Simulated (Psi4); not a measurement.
# UBHLYP/def2-SVP (core potential) run of CH3ClIn (SMILES [CH3][In][Cl])

What is the vertical ionisation energy of CH3ClIn at UBHLYP/def2-SVP (core potential)? 

The results are computed with Psi4 1.11.

### Step 1. The structure to begin with

CH3ClIn has 6 atoms, charge 0, and is taken as a doublet. SMILES: `[CH3][In][Cl]`. The coordinates come from a PBE0-D4/def2-TZVP relaxation.

Bond lengths: C1–In2 2.214 Å, In2–Cl3 2.383 Å, C1–H4 1.090 Å, C1–H5 1.087 Å, C1–H6 1.090 Å. Angles: C1–In2–Cl3 112.2°, In2–C1–H4 106.0°, In2–C1–H5 110.5°, In2–C1–H6 106.1°, H4–C1–H5 111.6°, H4–C1–H6 110.7°, H5–C1–H6 111.6°.

### Step 2. The energy at UBHLYP/def2-SVP (core potential)

File input.inp:

```
memory 1600 MB

molecule geom {
  0 2
  C      0.740500    -0.195100    -0.316400
  In    -1.031600     1.116800    -0.120100
  Cl    -2.649300     0.223900     1.384500
  H      0.366000    -1.156300    -0.668900
  H      1.457300     0.235100    -1.011300
  H      1.159000    -0.288400     0.686000
  symmetry c1
  no_reorient
  no_com
}

set basis def2-SVP
set reference uks
set puream true
set e_convergence 1e-09
set d_convergence 1e-08
set scf_type pk
set dft_radial_points 99
set dft_spherical_points 590
set maxiter 200

energy("bhhlyp")
```

On the command line:

```sh
$ psi4 -n 1 input.inp input.out
```

input.out, cut to the lines that bear on the results:

```text
[...]
    !!!  WARNING: ECP capability is in beta. Please check occupations closely.  !!!
[...]
  Running in c1 symmetry.
[...]
  Nuclear repulsion =  151.824057039081680
[...]
  Multiplicity = 2
[...]
  Nalpha       = 24
  Nbeta        = 23
[...]
    Number of basis functions: 73
[...]
   @UKS iter   1:  -689.74172338052517   -1.16410e+00   8.82017e-03 DIIS/ADIIS
[...]
   @UKS iter  13:  -689.98823769994783   -1.21645e-11   9.64807e-09 DIIS
[...]
   @S^2 Observed:                7.614458732E-01
[...]
    Orbital Energies [Eh]
    ---------------------
    Alpha Occupied:
       1A   -102.712915     2A    -10.606750     3A     -9.826180
       4A     -7.482257     5A     -7.477896     6A     -7.477782
       7A     -4.959276     8A     -3.309298     9A     -3.304433
      10A     -3.301643    11A     -0.904383    12A     -0.887709
      13A     -0.880417    14A     -0.878596    15A     -0.876530
      16A     -0.843086    17A     -0.786493    18A     -0.487242
      19A     -0.485823    20A     -0.456206    21A     -0.365330
      22A     -0.344380    23A     -0.341786    24A     -0.247153
    Alpha Virtual:
      25A     -0.033774    26A      0.044125    27A      0.054296
[...]
  @UKS Final Energy:  -689.98823769994783
   => Energetics <=
    Nuclear Repulsion Energy =            151.8240570390816799
    One-Electron Energy =               -1326.5522481308425995
    Two-Electron Energy =                 511.3823083150716684
    DFT Exchange-Correlation Energy =     -26.6423549232586581
    Empirical Dispersion Energy =           0.0000000000000000
    VV10 Nonlocal Energy =                  0.0000000000000000
    Total Energy =                       -689.9882376999478311
[...]
 Multipole Moments:
 ------------------------------------------------------------------------------------
     Multipole            Electronic (a.u.)      Nuclear  (a.u.)        Total (a.u.)
 ------------------------------------------------------------------------------------
 L = 1.  Multiply by 2.5417464519 to convert [e a0] to [Debye]
 Dipole X            :        113.0252688         -112.0161617            1.0091071
 Dipole Y            :        -46.6896839           47.0143073            0.3246234
 Dipole Z            :        -35.0364309           34.2452389           -0.7911920
 Magnitude           :                                                    1.3227480
[...]
```

It took 11 s on 1 thread of Intel Xeon 6975P-C (Granite Rapids), shared host; peak memory 0.83 GiB.

### Step 3. The singlet cation: energy and gradient at BHLYP/def2-SVP (core potential)

File job.py:

```python
import psi4

psi4.set_memory('1600 MB')
psi4.set_num_threads(1)
psi4.core.set_output_file('ch3clin.out', False)

molecule = psi4.geometry("""
1 1
C
In 1 2.213584
Cl 2 2.382865 1 112.17299
H 1 1.090143 2 106.03448 3 58.60162
H 1 1.087088 4 111.63849 2 -120.38508
H 1 1.090254 5 111.62199 4 124.51137
units angstrom
symmetry c1
no_reorient
no_com
""")

options = {'basis': 'def2-SVP', 'puream': True, 'e_convergence': 1e-09, 'd_convergence': 1e-08, 'scf_type': 'pk', 'dft_radial_points': 99, 'dft_spherical_points': 590}
psi4.set_options(options)

e_tot = psi4.gradient('bhhlyp')
print('gradient / Eh bohr^-1')
print(e_tot.np.round(6))
```

On the command line:

```sh
$ python job.py
```

ch3clin.out, cut to the lines that bear on the results:

```text
[...]
    !!!  WARNING: ECP capability is in beta. Please check occupations closely.  !!!
[...]
  Running in c1 symmetry.
[...]
  Nuclear repulsion =  151.824048164443127
[...]
  Multiplicity = 1
[...]
  Nalpha       = 23
  Nbeta        = 23
[...]
    Number of basis functions: 73
[...]
   @RKS iter   1:  -689.44146005226037   -8.43032e-01   8.19516e-03 DIIS/ADIIS
[...]
   @RKS iter  12:  -689.69485765949901   -1.18234e-11   8.24030e-09 DIIS
[...]
  @RKS Final Energy:  -689.69485765949901
   => Energetics <=
    Nuclear Repulsion Energy =            151.8240481644431270
    One-Electron Energy =               -1315.4614858041561547
    Two-Electron Energy =                 500.4218630805476096
    DFT Exchange-Correlation Energy =     -26.4792831003336744
    Empirical Dispersion Energy =           0.0000000000000000
    VV10 Nonlocal Energy =                  0.0000000000000000
    Total Energy =                       -689.6948576594990072
[...]
 Multipole Moments:
 ------------------------------------------------------------------------------------
     Multipole            Electronic (a.u.)      Nuclear  (a.u.)        Total (a.u.)
 ------------------------------------------------------------------------------------
 L = 1.  Multiply by 2.5417464519 to convert [e a0] to [Debye]
 Dipole X            :         -0.0004320            0.0005669            0.0001349
 Dipole Y            :         31.1570998          -29.4142599            1.7428400
 Dipole Z            :          8.0864590           -9.1073392           -1.0208801
 Magnitude           :                                                    2.0198236
[...]
  -Total Gradient:
     Atom            X                  Y                   Z
    ------   -----------------  -----------------  -----------------
       1       -0.000080324129    -0.016875728367     0.011170014396
       2        0.000000316508     0.041818795276     0.008618634417
       3       -0.000000290384    -0.025300919912    -0.002244551985
       4        0.003976466125     0.000721299545    -0.008558925628
       5        0.000008695077    -0.001004166059    -0.000437318006
       6       -0.003904850639     0.000641684759    -0.008538233421
[...]
```

The script printed:

```text
gradient / Eh bohr^-1
[[-8.0000e-05 -1.6876e-02  1.1170e-02]
 [ 0.0000e+00  4.1819e-02  8.6190e-03]
 [-0.0000e+00 -2.5301e-02 -2.2450e-03]
 [ 3.9760e-03  7.2100e-04 -8.5590e-03]
 [ 9.0000e-06 -1.0040e-03 -4.3700e-04]
 [-3.9050e-03  6.4200e-04 -8.5380e-03]]
```

It took 12 s on 1 thread of Intel Xeon 6975P-C (Granite Rapids), shared host; peak memory 0.83 GiB.

### Step 4. Outcome

At UBHLYP/def2-SVP (core potential):

| quantity | value |
| --- | --- |
| doublet CH3ClIn: total energy | -689.98824 Eh |
| doublet CH3ClIn: dipole moment | 3.36 D |
| doublet CH3ClIn: HOMO energy (highest over α and β) | -6.73 eV |
| doublet CH3ClIn: LUMO energy (lowest over α and β) | -2.35 eV |
| doublet CH3ClIn: ⟨S²⟩ | 0.761 |
| singlet cation: total energy | -689.69486 Eh |
| singlet cation: HOMO energy | -14.84 eV |
| singlet cation: LUMO energy | -9.22 eV |
| singlet cation: HOMO–LUMO gap | 5.62 eV |
| singlet cation: largest force on an atom | 2.196 eV/Å |
| vertical ionisation energy (to the singlet cation) | 7.983 eV |

The vertical ionisation energy comes to 7.98 eV (770 kJ/mol). Only the singlet of the ionised species was computed; a triplet could lie lower.
